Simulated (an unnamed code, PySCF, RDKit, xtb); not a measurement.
# Solving CuCPN+, step by step, part 2 of 2

Given the formula CuCPN+ (charge +1) and nothing else, which arrangement of the atoms is the most stable in the gas at 298.15 K, and what are its properties?

xtb, the unnamed code and PySCF; isolated molecules. Earlier steps stand in the parts before.

## (13) Frequencies after a tight-binding relaxation (GFN2-xTB)

start.xyz reads:

```xyz
4
c727t
C      0.000000     0.000000    -0.614824
Cu     0.000000     0.000000     2.385070
N      0.000000     0.000000     0.568235
P      0.000000     0.000000    -2.338482
```

On the command line:

```console
$ xtb start.xyz --gfn 2 --ohess tight --chrg 1 --uhf 2
```

Output, shortened:

```text
* xtb version 6.7.1
[...]
          :  # basis functions                  28          :
[...]
          :  # electrons                        24          :
[...]
          :  Hamiltonian                  GFN2-xTB          :
[...]
          :  net charge                          1          :
          :  unpaired electrons                  2          :
[...]
   *** convergence criteria satisfied after 14 iterations ***
[...]
   *** GEOMETRY OPTIMIZATION CONVERGED AFTER 6 ITERATIONS ***
[...]
   *** convergence criteria satisfied after 3 iterations ***
[...]
         ::                     SUMMARY                     ::
         :::::::::::::::::::::::::::::::::::::::::::::::::::::
         :: total energy             -10.932430857138 Eh    ::
         :: gradient norm              0.000397057089 Eh/a0 ::
         :: HOMO-LUMO gap              3.729207406710 eV    ::
         ::.................................................::
         :: SCC energy               -11.048767360422 Eh    ::
         :: -> isotropic ES            0.099708499574 Eh    ::
         :: -> anisotropic ES         -0.010176626090 Eh    ::
         :: -> anisotropic XC          0.007183044568 Eh    ::
         :: -> dispersion             -0.002604375348 Eh    ::
         :: repulsion energy           0.116336503285 Eh    ::
         :: add. restraining           0.000000000000 Eh    ::
         :: total charge               0.999999999481 e     ::
         :::::::::::::::::::::::::::::::::::::::::::::::::::::
[...]
        13        1.0000           -0.5478850             -14.9087 (HOMO)
        14                         -0.4108391             -11.1795 (LUMO)
[...]
     #   Z          covCN         q      C6AA      α(0)
     1   6          1.840     0.083    29.062     8.709
     2  29          0.811     0.596   142.806    27.406
     3   7          1.744    -0.138    24.704     7.356
     4  15          0.952     0.458   165.175    23.886
[...]
molecular dipole:
                 x           y           z       tot (Debye)
 q only:        0.000       0.000       0.447
   full:        0.000       0.000       1.385       3.520
molecular quadrupole (traceless):
[...]
          | TOTAL ENERGY              -10.932430857138 Eh   |
          | TOTAL ENTHALPY            -10.917328104932 Eh   |
          | TOTAL FREE ENERGY         -10.951437806613 Eh   |
          | GRADIENT NORM               0.000396974858 Eh/α |
[...]
```

## (14) Electronic excitations (TD-CAM-B3LYP/def2-SVPD)

job.py reads:

```python
from pyscf import gto, dft, tdscf

mol = gto.M(
    atom='''
C        0.000000       0.000000      -0.614824
Cu       0.000000       0.000000       2.385070
N        0.000000       0.000000       0.568235
P        0.000000       0.000000      -2.338482
''',
    basis='def2-svpd',
    max_memory=1860,
    spin=2,
    charge=1,
    verbose=3,
)

mf = dft.UKS(mol, xc='cam-b3lyp')
mf = mf.density_fit(auxbasis='def2-universal-jkfit')
mf.grids.level = 2
mf.max_cycle = 100
mf.kernel()
if not mf.converged:
    mf = mf.newton().run(mf.mo_coeff, mf.mo_occ)

e_tot = mf.e_tot
print('Final energy', e_tot)

td = mf.TDA()
td.nstates = 5
td.kernel()
td.analyze()
roots = td.e * 27.211386
osc = td.oscillator_strength()
print('state   eV      nm      f')
for i, (w, f) in enumerate(zip(roots, osc), 1):
    print('%3d %9.4f %8.1f %9.5f' % (i, w, 1239.842 / w, f))
```

On the command line:

```console
$ OMP_NUM_THREADS=1 python job.py
```

Output:

```text
WARN: HOMO -0.181370671102631 >= LUMO -0.181370671102637

WARN: HOMO -0.349156264732486 >= LUMO -0.374257326760086

converged SCF energy = -2074.07703774553  <S^2> = 2.0336428  2S+1 = 3.0223453
Final energy -2074.0770377455337
Excitation energies (eV)
[2.94800089 3.34556341 3.34556493 3.38556774 3.38557627]

** Excitation energies and oscillator strengths **
state   eV      nm      f
  1    2.9480    420.6   0.00000
  2    3.3456    370.6   0.00031
  3    3.3456    370.6   0.00031
  4    3.3856    366.2   0.00000
  5    3.3856    366.2   0.00000
```

The roots found:

| excited state | energy (eV) | strength |
| --- | --- | --- |
| 1 | 2.948 | 0.0000 |
| 2 | 3.346 | 0.0003 |
| 3 | 3.346 | 0.0003 |
| 4 | 3.386 | 0.0000 |
| 5 | 3.386 | 0.0000 |

## (15) One electron fewer at the same geometry (PBE0/def2-TZVPD)

input.yaml reads:

```yaml
crystal:
  periodic: [false, false, false]
  atoms:
    - {symbol: C, position_ang: [0.000000, 0.000000, -0.614824]}
    - {symbol: Cu, position_ang: [0.000000, 0.000000, 2.385070]}
    - {symbol: N, position_ang: [0.000000, 0.000000, 0.568235]}
    - {symbol: P, position_ang: [0.000000, 0.000000, -2.338482]}
basis:
  gaussian:
    orbitals: def2-TZVPD
total_charge: 2
magnetization:
  spin_polarized: true
  initial_magnetization: 1
hamiltonian:
  xc: pbe0
```

On the command line:

```console
$ dft run input.yaml --threads 1 --pin off --max-ram 2610MiB --events-out events.jsonl --progress --plain --runs-dir runs
```

Output:

```text
Warning: RAYON_NUM_THREADS=1 ignored (pool sized by the plan → 1); use --threads N
[... 2 set-up lines as earlier in the session ...]
  parameter a = 0.25
  parameter kappa = 0.804
  parameter beta = 0.06672455060314922
  exchange = (1 - a)*pbe_x(kappa = kappa, mu = beta*pi^2/3) + a*exact_x
  correlation = pbe_c(beta = beta)
1193 factors; their error is unknown
mean field evaluation 1: about -56361.0538 eV, gradient 1.6e2 eV
mean field evaluation 2: about -54272.0138 eV, gradient 5.2e2 eV
mean field evaluation 4: about -56131.9029 eV, gradient 3.1e2 eV
mean field evaluation 8: about -56421.0558 eV, gradient 6.0e-1 eV
mean field evaluation 16: about -56419.3134 eV, gradient 2.4e1 eV
mean field evaluation 32: about -56421.1189 eV, gradient 4.2e0 eV
mean field -56421.21891067 eV, -2073.4415512913 hartree, gradient 1.9e-5 eV, S^2 0.817076; 5 other end points of the search recorded, 0 dependent functions left out
reference -56421.21894843 eV, -2073.4415526792 hartree; 28, 27 occupied and 137, 138 virtual orbitals, 1193 factors
Total energy: -56421.21894843 eV, -2073.4415526792 hartree
```

It took 43 s on 1 thread of Arm Neoverse V1, shared host; peak memory 0.7 GiB.

Difference from the parent: 14.74 eV. Only this spin of the product was run; a higher spin can lie lower.

## (16) One electron more at the same geometry (PBE0/def2-TZVPD)

input.yaml reads:

```yaml
crystal:
  periodic: [false, false, false]
  atoms:
    - {symbol: C, position_ang: [0.000000, 0.000000, -0.614824]}
    - {symbol: Cu, position_ang: [0.000000, 0.000000, 2.385070]}
    - {symbol: "N", position_ang: [0.000000, 0.000000, 0.568235]}
    - {symbol: P, position_ang: [0.000000, 0.000000, -2.338482]}
basis:
  gaussian:
    orbitals: def2-TZVPD
hamiltonian:
  xc: pbe0
scf:
  lower_state_search: "off"
magnetization:
  spin_polarized: true
  initial_magnetization: 1
```

On the command line:

```console
$ dft run input.yaml --threads 1 --pin off --max-ram 2610MiB --events-out events.jsonl --progress --plain --runs-dir runs
```

Output, shortened:

```text
Warning: RAYON_NUM_THREADS=1 ignored (pool sized by the plan → 1); use --threads N
[... 2 set-up lines as earlier in the session ...]
[...]
1193 factors; their error is unknown
[...]
mean field -56442.59490387 eV, -2074.2271045523 hartree, gradient 9.3e-6 eV, S^2 0.760996; 0 other end points of the search recorded, 0 dependent functions left out
reference -56442.59494025 eV, -2074.2271058892 hartree; 29, 28 occupied and 136, 137 virtual orbitals, 1193 factors
Total energy: -56442.59494025 eV, -2074.2271058892 hartree
Checks for a lower state left out: stability, starts, cluster_reference, orbital_swaps, neighbouring_geometries, increment
```

Wall time 9.3 s (1 thread of Arm Neoverse V1, shared host); peak memory 0.41 GiB.

Parent less the species with the added electron: 6.64 eV.

## (17) The singlet at the same geometry (PBE0/def2-TZVPD)

input.yaml reads:

```yaml
crystal:
  periodic: [false, false, false]
  atoms:
    - symbol: C
      position_ang: [0.000000, 0.000000, -0.614824]
    - symbol: Cu
      position_ang: [0.000000, 0.000000, 2.385070]
    - symbol: N
      position_ang: [0.000000, 0.000000, 0.568235]
    - symbol: P
      position_ang: [0.000000, 0.000000, -2.338482]
basis:
  gaussian: {orbitals: def2-TZVPD}
total_charge: 1
hamiltonian: {xc: pbe0}
```

On the command line:

```console
$ dft run input.yaml --threads 1 --pin off --max-ram 2610MiB --events-out events.jsonl --progress --plain --runs-dir runs
```

Output, shortened:

```text
Warning: RAYON_NUM_THREADS=1 ignored (pool sized by the plan → 1); use --threads N
[... 7 set-up lines as earlier in the session ...]
1193 factors; their error is unknown
mean field evaluation 1: about -56397.0548 eV, gradient 1.7e2 eV
mean field evaluation 2: about -54644.0977 eV, gradient 6.6e2 eV
mean field evaluation 4: about -56432.1379 eV, gradient 2.9e1 eV
mean field evaluation 8: about -56434.5390 eV, gradient 1.9e0 eV
mean field evaluation 16: about -56434.6934 eV, gradient 6.0e-4 eV
mean field -56434.69338101 eV, -2073.9367289430 hartree, gradient 1.9e-5 eV, S^2 0.000000; 0 other end points of the search recorded, 0 dependent functions left out
reference -56434.69341588 eV, -2073.9367302246 hartree; 28, 28 occupied and 137, 137 virtual orbitals, 1193 factors
Total energy: -56434.69341588 eV, -2073.9367302246 hartree
```

Wall time 6 s (1 thread of Arm Neoverse V1, shared host).

It lies 1.26 eV above the triplet.

## (18) Stability of the SCF solution (PBE0/def2-SVP)

input.py reads:

```python
from pyscf import gto, dft

mol = gto.Mole()
mol.atom = [
    ('C', (0.000000, 0.000000, -0.614824)),
    ('Cu', (0.000000, 0.000000, 2.385070)),
    ('N', (0.000000, 0.000000, 0.568235)),
    ('P', (0.000000, 0.000000, -2.338482)),
]
mol.basis = 'def2-svp'
mol.max_memory = 1860
mol.verbose = 3
mol.charge = 1
mol.spin = 2
mol.build()

ks = dft.UKS(mol, xc='pbe0')
ks = ks.density_fit(auxbasis='def2-universal-jkfit')
ks.grids.level = 3
ks.max_cycle = 100
ks.kernel()
if not ks.converged:
    ks = ks.newton().run(ks.mo_coeff, ks.mo_occ)

energy = ks.e_tot
print('Final energy', energy)
mo_i, mo_e, stable_i, stable_e = ks.stability(internal=True, external=True, return_status=True)
print('stable: internal', stable_i, 'external', stable_e)
```

On the command line:

```console
$ OMP_NUM_THREADS=1 python input.py
```

Output:

```text
WARN: HOMO -0.155629337477164 >= LUMO -0.155629595239393

WARN: HOMO -0.526651219966735 >= LUMO -0.526651219966724

WARN: HOMO -0.31104097790289 >= LUMO -0.39525587961406

converged SCF energy = -2073.52383705947  <S^2> = 2.0304672  2S+1 = 3.0202432
Final energy -2073.5238370594734
<class 'pyscf.df.df_jk.DFUKS'> wavefunction is stable in the internal stability analysis
<class 'pyscf.df.df_jk.DFUKS'> wavefunction is stable in the real -> complex stability analysis
<class 'pyscf.df.df_jk.DFUKS'> wavefunction has an UHF/UKS -> GHF/GKS instability
stable: internal True external False
```

The stability test raises a flag; for an open shell a flag towards a general spinor solution can be the free rotation of the spin.

## (19) Results

The summary covers parts 1 to 2.

```
                                                     quantity                                                                   value
                                       lowest structure found                                           [P][C][N][Cu] ‡, triplet, C∞v
                                                next finalist                   [P-]=[N+]=[C+][Cu], triplet, 6.1 kcal/mol higher in G
                    share at equilibrium, among the finalists                                                                 100.0 %
                                                       funnel  16 starts, 6 minima at GFN2-xTB, 7 screening runs, 3 relaxed, 3 ranked
harmonic wavenumbers, lowest and highest (r2SCAN-D4/def2-SVP)                                                       110 and 2038 cm⁻¹
                          rotational constants, same geometry                                                             0.0346 cm⁻¹
         HOMO energy (highest over α and β) (PBE0/def2-TZVPD)                                                               -12.46 eV
          LUMO energy (lowest over α and β) (PBE0/def2-TZVPD)                                                                -8.59 eV
                   lowest excitation (TD-CAM-B3LYP/def2-SVPD)                                                     2.95 eV (f = 0.000)
 vertical ionisation energy (to the doublet ion of charge +2)                                                                14.74 eV
               vertical recombination energy (electron added)                                                                 6.64 eV
                                vertical singlet less triplet                                                                +1.26 eV
```

**Reading.** The search ends on `[P][C][N][Cu]` ‡. The margin of 6.1 kcal/mol over the next finalist is beyond the usual error of the last level; it says nothing of structures that weren't ranked. r2SCAN-D4/def2-SVP, r2SCAN-D4/def2-SVP, relaxed, HF/def2-TZVP and MP2/def2-TZVP already put its bonding pattern lowest among the structures in one piece. A large T1 diagnostic among the finalists warns that one reference determinant may not suffice. It concerns: the finalist [P][C][N][Cu] ‡ (singlet). The closed-shell singlet of the same pattern is poorly described by one determinant, so the gap to it is too large. The stability test raises a flag; for an open shell a flag towards a general spinor solution can be the free rotation of the spin. Lowest found is not proven lowest: the search is finite, and each finalist counts with one conformer.

‡ marks the bonded skeleton alone, with all bonds drawn single: no Lewis structure was assigned that passes a check against the bond lengths.
